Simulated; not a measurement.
# 3 CS2 + 3 H2O in a periodic box: molecular dynamics, part 3 of 3

The plan is to see how the packed molecules move, order and perhaps react. The start is relaxed first. Runs: 250 steps of 0.5 fs under a Langevin thermostat at 700 K; 330 steps of 0.5 fs under a Langevin thermostat at 700 K. The molecules were packed at random to 0.925 g/cm³.

DFT PBE+D3(BJ), plane waves, PAW, scalar-relativistic, no spin polarisation.

### Step 10. Snapshots as a file

Extended XYZ, with forces in eV/Å:

```xyz
18
Lattice="7.974 0.000 0.000 0.000 7.974 0.000 0.000 0.000 7.974" Properties=species:S:1:pos:R:3:forces:R:3 pbc="T T T" time_fs=27.5 T=567 dE=0.0692
S     7.430    7.476    5.056   -1.626   -0.786    3.528
C     7.910    7.713    3.656    0.706    0.491   -1.355
S     8.511    8.022    2.296    0.799    0.642   -2.052
S     2.930    2.149   -0.499   -0.400   -0.463    0.465
C     3.787    0.982    0.107    1.764    0.071   -0.442
S     5.039    0.073    0.493   -1.623    0.309    0.115
S     8.237    5.463    0.336    0.433    0.389   -0.492
C     7.626    4.611    1.472   -0.410   -0.662   -0.225
S     6.942    3.612    2.449   -0.103   -0.034    0.449
O     1.059    4.607    4.769    1.082   -1.438    0.316
H     0.862    4.442    3.835   -0.428    0.334   -0.356
H     1.573    3.763    4.938   -0.504    1.121    0.251
O     2.867    7.297    5.415   -0.322   -1.060   -0.779
H     2.149    6.625    5.304    0.135    0.429    0.426
H     3.426    6.970    4.680    0.220    0.460    0.300
O     7.228    1.871    7.659    0.073    1.234   -2.075
H     7.111    1.160    6.982    0.125    0.314    0.563
H     7.213    2.683    7.038    0.079   -1.350    1.364
18
Lattice="7.974 0.000 0.000 0.000 7.974 0.000 0.000 0.000 7.974" Properties=species:S:1:pos:R:3:forces:R:3 pbc="T T T" time_fs=55.0 T=606 dE=0.2388
S     7.456    7.368    5.091    1.483    1.557   -2.836
C     8.135    7.913    3.673   -1.255   -1.453    0.530
S     8.572    8.119    2.139   -0.359    0.295    2.401
S     2.869    2.019   -0.494   -0.294    0.203   -0.384
C     3.940    0.985   -0.039   -1.427    1.494   -0.249
S     4.967    0.065    0.595    1.649   -1.644    0.718
S     8.380    5.456    0.326   -0.229    0.099   -0.289
C     7.538    4.599    1.318   -0.480   -2.415    2.144
S     6.951    3.536    2.412    0.666    2.121   -1.955
O     1.118    4.702    4.740    0.432    0.266   -0.801
H     0.996    5.346    4.006   -0.251   -0.037    0.659
H     1.611    4.028    4.245    0.044   -0.426    0.261
O     3.150    7.157    5.262   -0.427   -2.012   -0.338
H     3.002    6.151    5.316    0.109    1.824   -0.091
H     3.585    7.365    6.093    0.238    0.084    0.384
O     7.272    1.998    7.421    1.181    1.573   -2.135
H     7.419    1.307    6.740   -0.222   -0.300    0.392
H     7.632    2.771    6.840   -0.858   -1.230    1.589
18
Lattice="7.974 0.000 0.000 0.000 7.974 0.000 0.000 0.000 7.974" Properties=species:S:1:pos:R:3:forces:R:3 pbc="T T T" time_fs=82.5 T=762 dE=0.1258
S     7.568    7.466    5.026   -1.222   -1.080    2.565
C     8.035    7.800    3.620    0.477    0.971   -0.944
S     8.528    8.381    2.299    0.547    0.334   -1.754
S     2.881    1.934   -0.610    0.447    0.795   -0.485
C     4.180    1.179   -0.152   -2.138   -0.195    0.148
S     4.955    0.052    0.553    1.636   -0.650    0.387
S     8.499    5.375    0.327    1.082    0.974   -1.381
C     7.704    4.430    1.225    0.361    0.638   -0.309
S     6.909    3.617    2.225   -1.450   -1.632    1.690
O     1.147    4.774    4.721    0.159    1.495    0.786
H     0.761    5.606    4.357    0.160   -0.521    0.472
H     0.992    4.175    4.015   -0.211   -1.357   -1.266
O     3.365    6.891    5.255   -0.910   -0.330   -0.136
H     3.060    6.140    4.690    0.247    0.356    0.474
H     2.534    7.109    5.740    0.714   -0.069   -0.270
O     7.452    2.001    7.063    0.574    0.428   -1.494
H     7.569    1.326    6.324   -0.162    1.032    0.979
H     7.694    2.872    6.625   -0.311   -1.191    0.537
18
Lattice="7.974 0.000 0.000 0.000 7.974 0.000 0.000 0.000 7.974" Properties=species:S:1:pos:R:3:forces:R:3 pbc="T T T" time_fs=110.0 T=642 dE=0.5747
S     7.571    7.476    5.088   -0.418   -0.051   -0.409
C     7.934    7.983    3.651    1.988    1.571   -3.152
S     8.543    8.593    2.215   -1.718   -1.603    3.438
S     2.940    1.953   -0.808    0.894   -1.616    1.531
C     3.850    0.885   -0.011    1.577    0.317   -1.202
S     5.111   -0.040    0.447   -2.344    1.286   -0.291
S     8.644    5.317    0.278   -0.289   -0.440    0.661
C     7.751    4.471    1.280    0.668    0.871   -1.371
S     6.804    3.626    2.150   -0.412   -0.344    0.650
O     1.272    4.875    4.644    0.196   -0.678   -0.512
H     0.635    5.043    5.337   -0.385    0.435    0.656
H     1.050    3.960    4.414    0.136   -0.173   -0.329
O     3.291    6.674    5.317   -1.317    0.210   -1.753
H     3.359    6.002    4.579    0.036    0.572    1.089
H     2.449    7.133    4.988    1.459   -0.603    0.810
O     7.781    2.107    6.823   -0.221   -1.122    0.182
H     7.567    1.378    6.131    0.492    2.396    0.743
H     7.928    3.049    6.591   -0.341   -1.028   -0.740
18
Lattice="7.974 0.000 0.000 0.000 7.974 0.000 0.000 0.000 7.974" Properties=species:S:1:pos:R:3:forces:R:3 pbc="T T T" time_fs=137.5 T=589 dE=0.1496
S     7.501    7.514    4.985   -0.282   -0.393    1.816
C     8.175    8.168    3.775   -0.397    0.218   -2.456
S     8.450    8.634    2.292    0.626    0.245    0.536
S     3.085    1.863   -0.827   -1.458    1.170   -1.144
C     3.979    0.763   -0.265   -0.148    0.859   -0.002
S     4.978   -0.055    0.525    1.775   -2.075    1.198
S     8.642    5.200    0.251    0.309    0.678   -0.459
C     7.572    4.540    1.158   -0.007   -0.659    0.666
S     6.687    3.745    2.168   -0.286    0.218   -0.115
O     1.277    4.863    4.570    0.160    0.308   -0.602
H     1.146    4.654    5.489   -0.081   -0.143    1.017
H     1.038    4.049    4.121   -0.153   -0.479   -0.479
O     3.249    6.678    5.291    0.459   -1.656    0.122
H     3.387    5.664    5.231   -0.721    2.344   -0.127
H     2.346    6.857    4.956    0.472   -0.544    0.044
O     8.079    2.405    6.753    0.552   -1.500   -1.792
H     8.248    1.963    5.841   -0.517    0.944    1.976
H     7.799    3.303    6.565   -0.304    0.464   -0.199
18
Lattice="7.974 0.000 0.000 0.000 7.974 0.000 0.000 0.000 7.974" Properties=species:S:1:pos:R:3:forces:R:3 pbc="T T T" time_fs=165.0 T=677 dE=0.1977
S     7.453    7.627    5.037    0.359    0.893   -2.565
C     7.890    8.165    3.547   -1.230   -1.748    5.121
S     8.515    8.660    2.272    0.917    0.863   -2.507
S     3.142    1.858   -0.934    2.418   -1.676    1.212
C     4.226    0.868   -0.202   -2.192    1.017   -0.412
S     4.993   -0.168    0.708   -0.088    0.651   -0.736
S     8.604    5.127    0.208   -0.927   -0.322    0.794
C     7.535    4.418    1.137    0.560    0.534    0.202
S     6.548    3.780    2.196    0.388    0.277   -0.714
O     1.328    4.769    4.574    0.083   -0.264    0.304
H     1.337    4.295    5.426   -0.233   -0.063   -0.074
H     0.801    4.183    4.007   -0.059    0.092   -0.142
O     3.227    6.717    5.271    0.862   -3.748    0.902
H     3.844    5.907    5.622   -1.841    2.838   -1.148
H     2.433    6.149    4.974    1.081    0.972    0.150
O     8.209    2.677    6.687   -0.475   -3.716   -0.578
H     8.457    1.668    6.455   -0.434    2.791    0.393
H     7.260    2.493    6.928    0.811    0.608   -0.203
```

On run 2: Against a set 700 K the second half averages 661 K with a spread of 88 K (in equilibrium 18 atoms would scatter by about 135 K, over a far longer run). Over the second half H atoms stand 1.5 Å (root mean square) from where they began, and the farthest move is 2.4 Å.

### Step 11. What came out

This closing draws on all 3 parts.

| quantity | value |
| --- | --- |
| relaxation of the start | 0 moves, 0.000 eV lower |
| run 1: length | 250 steps of 0.5 fs |
| run 1: temperature, first and last step | 661 and 784 K |
| run 1: temperature, second half | mean 733 K, from 623 to 930 K |
| run 1: potential energy, second half | +24 meV/atom from this run's first step |
| run 1: mean square displacement, second half | H 2.5, S 0.321, C 0.138, O 0.137 Å² |
| run 2: length | 330 steps of 0.5 fs |
| run 2: temperature, first and last step | 661 and 677 K |
| run 2: temperature, second half | mean 661 K, from 427 to 823 K |
| run 2: potential energy, second half | +12 meV/atom from this run's first step |
| run 2: mean square displacement, second half | H 2.3, O 0.545, S 0.168, C 0.115 Å² |

In words: Mean temperatures of the second halves: 733 K, 661 K. In the last run: over the second half H atoms stand 1.5 Å (root mean square) from where they began, and the farthest move is 2.4 Å. 165 fs on 18 atoms is far too short and small for converged averages. The nuclei move classically, without zero-point motion, which matters most for hydrogen. The settings are cheap ones for dynamics (low accuracy level or one k-point).

Wall time of the runs with 18 atoms in the input: PBE-D3(BJ) relaxation, 8.6 s; PBE-D3(BJ) dynamics run (2 runs), 15 to 20 min each. They ran on one thread of Arm Neoverse N1. Launch command: `dft run input.yaml --threads 1 --pin off --max-ram 3072MiB --backend cpu --events-out ev --progress --plain --runs-dir out`. The times give a sense of scale, and aren't a controlled comparison. The hosts were shared with other jobs. The program was a development build.
